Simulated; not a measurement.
# BrF: interaction energy of a dimer with the counterpoise correction, by script

How strongly do two molecules of BrF bind, and how much of that is basis error? Wanted for BrF: the interaction energy of a dimer with the counterpoise correction.

All numbers are computed with an electronic-structure code through its Python package. Level of theory: Hartree-Fock/def2-SVP.

**1. The system**

Bond lengths: Br1–F2 1.730 Å.

No structure file is read: the coordinates are typed or built in the script.

**2. Script**

Contents of brf.py:

```python
'''Binding of a BrF dimer at a trial geometry.'''

import dft as az

BASIS = 'def2-SVP'
FUNCTIONAL = 'HF'

FIRST = [
    ('Br', (0.0, 0.0, -0.865)),
    ('F', (0.0, 0.0, 0.865)),
]
SECOND = [
    ('Br', (2.2595, -2.1979, 0.4848)),
    ('F', (0.6645, -2.5735, 1.0396)),
]

def energy(atoms, ghosts=()):
    molecule = az.Crystal.molecule()
    for symbol, xyz in atoms:
        molecule = molecule.atom(symbol, xyz)
    calc = (
        molecule.calculation()
        .basis(gaussian=BASIS)
        .functional(FUNCTIONAL)
        .scf(lower_state_search='light')
    )
    deck = calc.input()
    if ghosts:
        deck = deck.set(az.key.basis.gaussian.ghost_atoms, [{'symbol': s, 'position_ang': list(xyz)} for s, xyz in ghosts])
    return az.Session.from_dict(deck).plan().execute().report['free_energy_ev']

# monomers in their own basis and in the basis of the dimer
both = energy(FIRST + SECOND)
alone = energy(FIRST) + energy(SECOND)
ghosted = energy(FIRST, SECOND) + energy(SECOND, FIRST)
print(f'dimer {both:.6f} eV')
print(f'interaction, uncorrected   {(both - alone):8.3f} eV')
print(f'interaction, counterpoise  {(both - ghosted):8.3f} eV')
print(f'basis-set superposition    {(alone - ghosted):8.3f} eV')
```

**3. The input behind the calls**

The package turns the script's settings into the engine's input (first run):

```yaml
crystal:
  periodic: [false, false, false]
  atoms:
    - { symbol: Br, position_ang: [0.0, 0.0, -0.865] }
    - { symbol: F, position_ang: [0.0, 0.0, 0.865] }
    - { symbol: Br, position_ang: [2.2595, -2.1979, 0.4848] }
    - { symbol: F, position_ang: [0.6645, -2.5735, 1.0396] }
basis:
  gaussian:
    orbitals: def2-SVP
hamiltonian:
  xc: hf
scf:
  lower_state_search: light
```

**4. Launch**

On the command line:

```sh
$ python brf.py
```

The program printed:

```text
dimer -145383.484493 eV
interaction, uncorrected      0.150 eV
interaction, counterpoise     0.211 eV
basis-set superposition       0.061 eV
```

It took 3.1 s on 1 thread of Arm Neoverse V2, shared host; peak memory 0.23 GiB.

**5. What changed from run to run**

The engine's inputs for some of the other runs:

Run 2, against run 1:

```diff
@@ -6,2 +5,0 @@
-    - { symbol: Br, position_ang: [2.2595, -2.1979, 0.4848] }
-    - { symbol: F, position_ang: [0.6645, -2.5735, 1.0396] }
```

Run 4, against run 1:

```diff
@@ -6,2 +5,0 @@
-    - { symbol: Br, position_ang: [2.2595, -2.1979, 0.4848] }
-    - { symbol: F, position_ang: [0.6645, -2.5735, 1.0396] }
@@ -10,0 +9,3 @@
+    ghost_atoms:
+      - { symbol: Br, position_ang: [2.2595, -2.1979, 0.4848] }
+      - { symbol: F, position_ang: [0.6645, -2.5735, 1.0396] }
```

Run 5, against run 1:

```diff
@@ -4,2 +3,0 @@
-    - { symbol: Br, position_ang: [0.0, 0.0, -0.865] }
-    - { symbol: F, position_ang: [0.0, 0.0, 0.865] }
@@ -10,0 +9,3 @@
+    ghost_atoms:
+      - { symbol: Br, position_ang: [0.0, 0.0, -0.865] }
+      - { symbol: F, position_ang: [0.0, 0.0, 0.865] }
```

**6. Run by run**

One row for each of the 5 runs:

```tsv
run	system	ghost atoms	energy (eV)	SCF cycles	CPU time (s)
1	Br2F2	not set	-145383.4845	12	1.1
2	BrF	not set	-72691.8175	13	0.19
3	BrF	not set	-72691.8175	13	0.19
4	BrF	a list of 2	-72691.8492	12	0.58
5	BrF	a list of 2	-72691.8464	12	0.57
```

Totals carry meaning only in balanced differences at one level of theory.

**7. What came out**

```
                        quantity     value
 interaction energy, uncorrected  0.150 eV
interaction energy, counterpoise  0.211 eV
                   runs compared         5
```

What this shows: The pair is unbound at this geometry and level. Uncorrected it is 0.150 eV, with the counterpoise correction 0.211 eV; the difference, 0.06 eV, is the superposition error. The pose is repulsive. Reading the output:
- The dimer is a generated trial pose of unrelaxed monomers, not a minimum, so the figure is no binding energy, and the basis set is small.
- This level lacks the dispersion part of the attraction (electrostatics and induction are there), which can decide the sign where the interaction is weak.
